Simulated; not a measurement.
**ClGaH4N2: search for a transition state**

Wanted: the transition state of a 1,2-elimination (form N2–H4 and break Ga1–N2, N3–H4). The guess is relaxed with those distances held, a saddle search follows, and vibrations and two downhill relaxations check it.

Computed with an electronic-structure code, Gaussian basis. Level: PBE0-D4, def2-SVP first, then def2-TZVP.

114 further runs of the same task are left out: 114 set aside as unsound or not needed.

## (1) Starting geometry

The guess: 8 atoms, charge 0, spin multiplicity 1.

Atoms are counted from 1 here; the program's logs count them from 0.

Bond lengths: Ga1–N2 2.065 Å, Ga1–N3 1.793 Å, Ga1–H4 1.969 Å, Ga1–Cl5 2.087 Å, N2–H6 1.015 Å, N2–H7 1.016 Å, N3–H8 1.014 Å. Angles: N2–Ga1–N3 81.3°, N2–Ga1–H4 38.2°, N2–Ga1–Cl5 122.2°, N3–Ga1–H4 43.6°, N3–Ga1–Cl5 155.4°, H4–Ga1–Cl5 160.3°, Ga1–N2–H6 125.7°, Ga1–N2–H7 122.7°, H6–N2–H7 107.4°, Ga1–N3–H8 127.3°.

Geometry (Å):

| atom | x (Å) | y (Å) | z (Å) |
| --- | --- | --- | --- |
| Ga1 | -0.55910 | 0.58420 | 0.68650 |
| N2 | 0.97550 | 0.15080 | -0.62520 |
| N3 | -0.95460 | -1.13480 | 0.36720 |
| H4 | 0.10170 | -0.83410 | -0.50930 |
| Cl5 | -0.65680 | 2.39140 | 1.72480 |
| H6 | 1.06700 | 0.51070 | -1.56970 |
| H7 | 1.90160 | -0.12730 | -0.31430 |
| H8 | -1.87520 | -1.54100 | 0.24000 |

Distances that are to change: N2–H4 1.32 Å, Ga1–N2 2.06 Å, N3–H4 1.41 Å.

## (2) Relaxing the guess with the reacting distances held

File hold/in.yaml:

```yaml
crystal:
  periodic: [false, false, false]
  atoms:
    - {symbol: Ga, position_ang: [-0.559100, 0.584200, 0.686500]}
    - {symbol: N, position_ang: [0.975500, 0.150800, -0.625200]}
    - {symbol: N, position_ang: [-0.954600, -1.134800, 0.367200]}
    - {symbol: H, position_ang: [0.101700, -0.834100, -0.509300]}
    - {symbol: Cl, position_ang: [-0.656800, 2.391400, 1.724800]}
    - {symbol: H, position_ang: [1.067000, 0.510700, -1.569700]}
    - {symbol: H, position_ang: [1.901600, -0.127300, -0.314300]}
    - {symbol: H, position_ang: [-1.875200, -1.541000, 0.240000]}
basis:
  gaussian: {orbitals: def2-SVP}
hamiltonian: {xc: pbe0, dispersion: d4}
relax: {f_tol: 0.04, max_steps: 150, escape_saddle: false, constraints: [{distance: [1, 3]}, {distance: [0, 1]}, {distance: [2, 3]}]}
```

Started as:

```sh
dft run in.yaml --threads 4 --pin off --events-out ev --progress --plain --max-ram 9574MiB
```

The runs that follow: Force constants to start from; Saddle search in the small basis; Saddle search in triple zeta; Checking the order of the point; Relaxing after a step of 0.30 Å one way along the mode; Relaxing after a step of 0.30 Å the other way along the mode.

Before running it: what results should come out? Wanted: imaginary mode; barrier from the start side; barrier from the end side; energy of the step; pairs that change; zero-point energy at the saddle.

**Answer**, as computed:

```
                       quantity                                        value
                 imaginary mode                                   1434i cm⁻¹
    barrier from the start side                                     2.288 eV
      barrier from the end side                                     0.428 eV
             energy of the step                                    +1.860 eV
              pairs that change  N2–H4 formed, Ga1–N2 loosened, N3–H4 broken
zero-point energy at the saddle                                     1.333 eV
```

**Reading.** The point has a single imaginary mode (1434i cm⁻¹), as a transition state must. It joins the planned start and end. A bond meant to break is only loosened at the end: the products stay bound as an adduct. At PBE0-D4/def2-TZVP the electronic barrier is 2.288 eV, about 89 kT at 298 K, and the step runs 1.860 eV uphill. With so stiff a mode tunnelling counts: Wigner's rough correction is a factor of 3.0 at 298 K. A step off the saddle overshot and began above it in energy, so the link to its end is likely but not proven.

Time and hardware: 122 of the runs behind this (inputs of 4 to 8 atoms) took 0.15 s to 1.7 min of wall time each (median 2.3 s), on 4 threads of Arm Neoverse V1. For example: PBE0-D4/def2-SVP (5 runs, 8 atoms), 1 to 46 s each; PBE0-D4/def2-TZVP relaxation (2 runs, 4 atoms), 0.75 to 11 s each; PBE0-D4/def2-TZVP (2 runs, 8 atoms), 30 to 46 s each; PBE0-D4/def2-TZVP vibrational analysis (5 runs, 4 to 8 atoms), 1.4 s to 1.7 min each. This isn't a like-for-like benchmark. The hosts were shared, so the times are rough. The program was a development build.
